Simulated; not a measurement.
# H4N2Si2: relaxing the atoms, batch in weak fields and harmonic vibrations

Aim: for H4N2Si2, 6 runs in a chain (relaxing the atoms, batch in weak fields and harmonic vibrations).

Computed with an electronic-structure code (DFT wB97X-V, Gaussian basis cc-pV(T+d)Z, and further levels as typed in the inputs, unless a step's input says otherwise).

## 1. Starting point

Bond lengths: Si1–N3 1.731 Å, Si2–N3 1.742 Å, Si1–N4 1.732 Å, Si2–N4 1.735 Å, Si1–H5 1.445 Å, Si1–H6 1.430 Å, Si2–H7 1.446 Å, Si2–H8 1.407 Å. Angles: N3–Si2–N4 86.3°, N3–Si2–H7 112.9°, N3–Si2–H8 114.7°, N4–Si2–H7 113.2°, N4–Si2–H8 113.7°, H7–Si2–H8 113.4°, N3–Si1–N4 86.7°, N3–Si1–H5 112.6°, N3–Si1–H6 113.1°, N4–Si1–H5 113.8°, N4–Si1–H6 113.0°, H5–Si1–H6 114.6°, Si1–N3–Si2 93.4°, Si1–N4–Si2 93.6°.

Structure file:

```xyz
8

Si    1.2662   -0.0061   -0.0053
Si   -1.2607    0.0087   -0.0230
N     0.0174    1.1924    0.0032
N    -0.0025   -1.1854   -0.0206
H     2.0468   -0.0038    1.2113
H     2.0390   -0.0017   -1.2088
H    -2.0496    0.0058    1.1890
H    -2.0386    0.0090   -1.1950
```

## 2. Relaxing the atoms: H4N2Si2

input.yaml

```yaml
relax:
  f_tol: 0.001
  max_steps: 200
crystal:
  periodic: [false, false, false]
  atoms:
    - { symbol: Si, position_ang: [1.266243, -0.006118, -0.005282] }
    - { symbol: Si, position_ang: [-1.26073, 0.008654, -0.023015] }
    - { symbol: "N", position_ang: [0.017448, 1.192388, 0.00319] }
    - { symbol: "N", position_ang: [-0.002494, -1.185379, -0.020601] }
    - { symbol: H, position_ang: [2.046776, -0.003841, 1.211338] }
    - { symbol: H, position_ang: [2.039001, -0.001724, -1.208779] }
    - { symbol: H, position_ang: [-2.049578, 0.005828, 1.188994] }
    - { symbol: H, position_ang: [-2.038553, 0.009016, -1.194975] }
basis:
  gaussian: { orbitals: "cc-pV(T+d)Z.json" }
hamiltonian:
  xc: { name: wB97X-V }
```

Started as:

```bash
dft run input.yaml --threads 4 --pin off --max-ram 8192MiB --backend cpu --events-out ev --progress --plain --runs-dir out
```

What it wrote (excerpt; [...] marks lines left out):

```text
Warning: RAYON_NUM_THREADS=4 ignored (pool sized by the plan → 4); use --threads N
[...]
Functional definition: wB97X-V
[...]
      + integral(e_c_pw_opposite_spin*poly(b97_u_opposite, cos0, cos1)) + vv10(b, c)
1224 factors; their error is unknown
288 factors; integrals over basis functions are off by at most 8.5e-7 eV
[...]
mean field -18795.10611337 eV, -690.7074098860 hartree, gradient 2.6e-5 eV, S^2 0.000000; 2 other end points of the search recorded, 0 dependent functions left out
[...]
reference -18795.10611138 eV, -690.7074098128 hartree; 23, 23 occupied and 171, 171 virtual orbitals, 1224 factors
[...]
Atom 0 at     1.327953    -0.002499     0.008869 Å, force    -0.000413     0.000348     0.000192 eV/Å
Atom 1 at    -1.323471     0.007083     0.003981 Å, force     0.000377    -0.000163     0.000153 eV/Å
Atom 2 at     0.004217     0.887138     0.669215 Å, force    -0.000284     0.000163    -0.000303 eV/Å
Atom 3 at    -0.002185    -0.887462     0.662613 Å, force     0.000302    -0.000061    -0.000071 eV/Å
Atom 4 at     2.593065    -0.009606     0.764422 Å, force     0.000093    -0.000368     0.000069 eV/Å
Atom 5 at     1.560335     0.002026    -1.453675 Å, force     0.000002    -0.000020    -0.000059 eV/Å
Atom 6 at    -2.591384     0.008818     0.754856 Å, force    -0.000067     0.000055     0.000068 eV/Å
Atom 7 at    -1.550416     0.013326    -1.459412 Å, force    -0.000009     0.000045    -0.000049 eV/Å
Dipole moment:     0.000773     0.001531    -0.415301 e Å
```

Wall time 2.3 min (4 threads of Arm Neoverse N1, shared host); peak memory 0.75 GiB.

Relaxation path:

```
step  energy from step 1 (eV)  largest force component (eV/Å)
   1                   0.0000                          3.1379
   2                  -1.2024                          2.3960
   3                  -1.5185                          1.4002
   4                  -1.6686                          0.5711
   5                  -1.8059                          0.3185
   6                  -1.8986                          0.3438
   7                  -1.9209                          0.1198
   8                  -1.9269                          0.2977
   9                  -1.9288                          0.0110
  10                  -1.9288                          0.0012
  11                  -1.9288                          0.0004
```

Step 1 is the start.

Before: Bond lengths: Si1–N3 1.731 Å, Si2–N3 1.742 Å, Si1–N4 1.732 Å, Si2–N4 1.735 Å, Si1–H5 1.445 Å, Si1–H6 1.430 Å, Si2–H7 1.446 Å, Si2–H8 1.407 Å. Angles: N3–Si2–N4 86.3°, N3–Si2–H7 112.9°, N3–Si2–H8 114.7°, N4–Si2–H7 113.2°, N4–Si2–H8 113.7°, H7–Si2–H8 113.4°, N3–Si1–N4 86.7°, N3–Si1–H5 112.6°, N3–Si1–H6 113.1°, N4–Si1–H5 113.8°, N4–Si1–H6 113.0°, H5–Si1–H6 114.6°, Si1–N3–Si2 93.4°, Si1–N4–Si2 93.6°.

After: Bond lengths: Si1–N3 1.726 Å, Si2–N3 1.726 Å, Si1–N4 1.726 Å, Si2–N4 1.726 Å, Si1–H5 1.474 Å, Si1–H6 1.481 Å, Si2–H7 1.474 Å, Si2–H8 1.481 Å. Angles: N3–Si2–N4 61.9°, N3–Si2–H7 117.7°, N3–Si2–H8 119.8°, N4–Si2–H7 117.7°, N4–Si2–H8 119.8°, H7–Si2–H8 111.8°, N3–Si1–N4 61.9°, N3–Si1–H5 117.7°, N3–Si1–H6 119.8°, N4–Si1–H5 117.7°, N4–Si1–H6 119.8°, H5–Si1–H6 111.8°, Si1–N3–Si2 100.3°, Si1–N4–Si2 100.3°.

## 3. Batch in weak fields

It takes final geometries of earlier steps.

input.yaml

```yaml
hamiltonian:
  xc: { name: wB97X-V }
batch:
  members: [f0p.yaml, f0m.yaml, f1p.yaml, f1m.yaml, f2p.yaml, f2m.yaml]
output:
  forces: true
scf:
  lower_state_search: "off"
# f0m.yaml, one of 6 members:
crystal:
  periodic: [false, false, false]
  atoms:
    - { symbol: Si, position_ang: [1.3279533, -0.00249888, 0.00886945] }
    - { symbol: Si, position_ang: [-1.32347116, 0.00708276, 0.00398061] }
    - { symbol: "N", position_ang: [0.00421683, 0.88713766, 0.66921515] }
    - { symbol: "N", position_ang: [-0.00218525, -0.88746189, 0.66261333] }
    - { symbol: H, position_ang: [2.59306452, -0.00960551, 0.76442229] }
    - { symbol: H, position_ang: [1.56033528, 0.0020259, -1.45367525] }
    - { symbol: H, position_ang: [-2.59138432, 0.0088179, 0.75485624] }
    - { symbol: H, position_ang: [-1.5504162, 0.01332607, -1.45941183] }
basis:
  gaussian:
    orbitals: "cc-pV(T+d)Z.json"
    point_charges:
      - { charge: 2.500062, position_ang: [60.002264, 0.002353, -0.006141] }
      - { charge: -2.500062, position_ang: [-59.997736, 0.002353, -0.006141] }
```

What it wrote (excerpt; [...] marks lines left out):

```text
Warning: RAYON_NUM_THREADS=4 ignored (pool sized by the plan → 4); use --threads N
[...]
[... 1 set-up line as earlier in the session ...]
[...]
      + integral(e_c_pw_opposite_spin*poly(b97_u_opposite, cos0, cos1)) + vv10(b, c)
[...]
      + integral(e_c_pw_opposite_spin*poly(b97_u_opposite, cos0, cos1)) + vv10(b, c)
[...]
      + integral(e_c_pw_opposite_spin*poly(b97_u_opposite, cos0, cos1)) + vv10(b, c)
[...]
      + integral(e_c_pw_opposite_spin*poly(b97_u_opposite, cos0, cos1)) + vv10(b, c)
[...]
Member 5: Atom 5 at     1.560335     0.002026    -1.453675 Å, force     0.000168    -0.000028     0.005481 eV/Å
Member 5: Atom 6 at    -2.591384     0.008818     0.754856 Å, force    -0.000348     0.000054     0.004503 eV/Å
Member 5: Atom 7 at    -1.550416     0.013326    -1.459412 Å, force    -0.000166     0.000034     0.005492 eV/Å
Member 5: Dipole moment:     0.000766     0.001535    -0.426246 e Å
Member 5: Checks for a lower state left out: stability, starts, cluster_reference, orbital_swaps, neighbouring_geometries, increment
```

Wall time 58 s (4 threads of Arm Neoverse N1, shared host); peak memory 1.8 GiB.

## 4. Harmonic vibrations

It takes the final geometry of step 3.

Changes to input.yaml since step 3:

```diff
@@ -1,10 +1 @@
-hamiltonian:
-  xc: { name: wB97X-V }
-batch:
-  members: [f0p.yaml, f0m.yaml, f1p.yaml, f1m.yaml, f2p.yaml, f2m.yaml]
-output:
-  forces: true
-scf:
-  lower_state_search: "off"
-# f0m.yaml, one of 6 members:
 crystal:
@@ -21,6 +12,5 @@
 basis:
-  gaussian:
-    orbitals: "cc-pV(T+d)Z.json"
-    point_charges:
-      - { charge: 2.500062, position_ang: [60.002264, 0.002353, -0.006141] }
-      - { charge: -2.500062, position_ang: [-59.997736, 0.002353, -0.006141] }
+  gaussian: { orbitals: "cc-pV(T+d)Z.json" }
+hamiltonian:
+  xc: { name: wB97X-V }
+phonons: {}
```

Started as:

```bash
dft run input.yaml --threads 4 --pin off --max-ram 8192MiB --backend cpu --events-out ev --progress --plain --runs-dir out
```

What it wrote (excerpt; [...] marks lines left out):

```text
Warning: RAYON_NUM_THREADS=4 ignored (pool sized by the plan → 4); use --threads N
[...]
[... 1 set-up line as earlier in the session ...]
[...]
      + integral(e_c_pw_opposite_spin*poly(b97_u_opposite, cos0, cos1)) + vv10(b, c)
1224 factors; their error is unknown
288 factors; integrals over basis functions are off by at most 8.8e-7 eV
[...]
1224 factors; their error is unknown
288 factors; integrals over basis functions are off by at most 8.7e-7 eV
mean field -18797.03492677 eV, -690.7782924709 hartree, gradient 2.3e-6 eV, S^2 0.000000; 0 other end points of the search recorded, 0 dependent functions left out
[...]
reference -18797.03492479 eV, -690.7782923980 hartree; 23, 23 occupied and 171, 171 virtual orbitals, 1224 factors
[...]
1224 factors; their error is unknown
288 factors; integrals over basis functions are off by at most 8.8e-7 eV
[...]
```

## 5. The log goes on: wb97x_v-vib

Output, continued (excerpt; [...] marks lines left out):

```text
mean field -18797.03492715 eV, -690.7782924849 hartree, gradient 1.3e-6 eV, S^2 0.000000; 0 other end points of the search recorded, 0 dependent functions left out
[...]
reference -18797.03492517 eV, -690.7782924121 hartree; 23, 23 occupied and 171, 171 virtual orbitals, 1224 factors
[...]
1224 factors; their error is unknown
288 factors; integrals over basis functions are off by at most 8.8e-7 eV
[...]
Atom 5 at     1.560335     0.002026    -1.453675 Å, force     0.000006    -0.000017    -0.000058 eV/Å
Atom 6 at    -2.591384     0.008818     0.754856 Å, force    -0.000067     0.000060     0.000067 eV/Å
Atom 7 at    -1.550416     0.013326    -1.459412 Å, force    -0.000005     0.000045    -0.000050 eV/Å
Dipole moment:     0.000773     0.001531    -0.415302 e Å
Vibrations: 212.12 490.74 514.46 543.46 667.43 688.60 707.10 718.94 836.54 861.35 887.19 981.45 1004.38 1027.81 2249.73 2259.43 2296.97 2300.43 cm⁻¹, zero-point energy 1.193232 eV
```

It took 5 min on 4 threads of Arm Neoverse N1, shared host; peak memory 0.65 GiB.

Harmonic frequencies from the force constants, with rigid motions projected out (i: imaginary):

```tsv
mode	cm⁻¹	IR (km/mol)
1	212	5.2
2	491	6.6
3	515	0.0
4	544	4.0
5	668	21.3
6	689	1.0
7	707	89.3
8	719	0.0
9	837	126.1
10	862	0.0
11	888	11.5
12	982	37.5
13	1005	450.3
14	1028	31.5
15	2250	28.2
16	2260	177.1
17	2297	165.9
18	2301	40.4
```

(Part 1 of 3 ends here.)
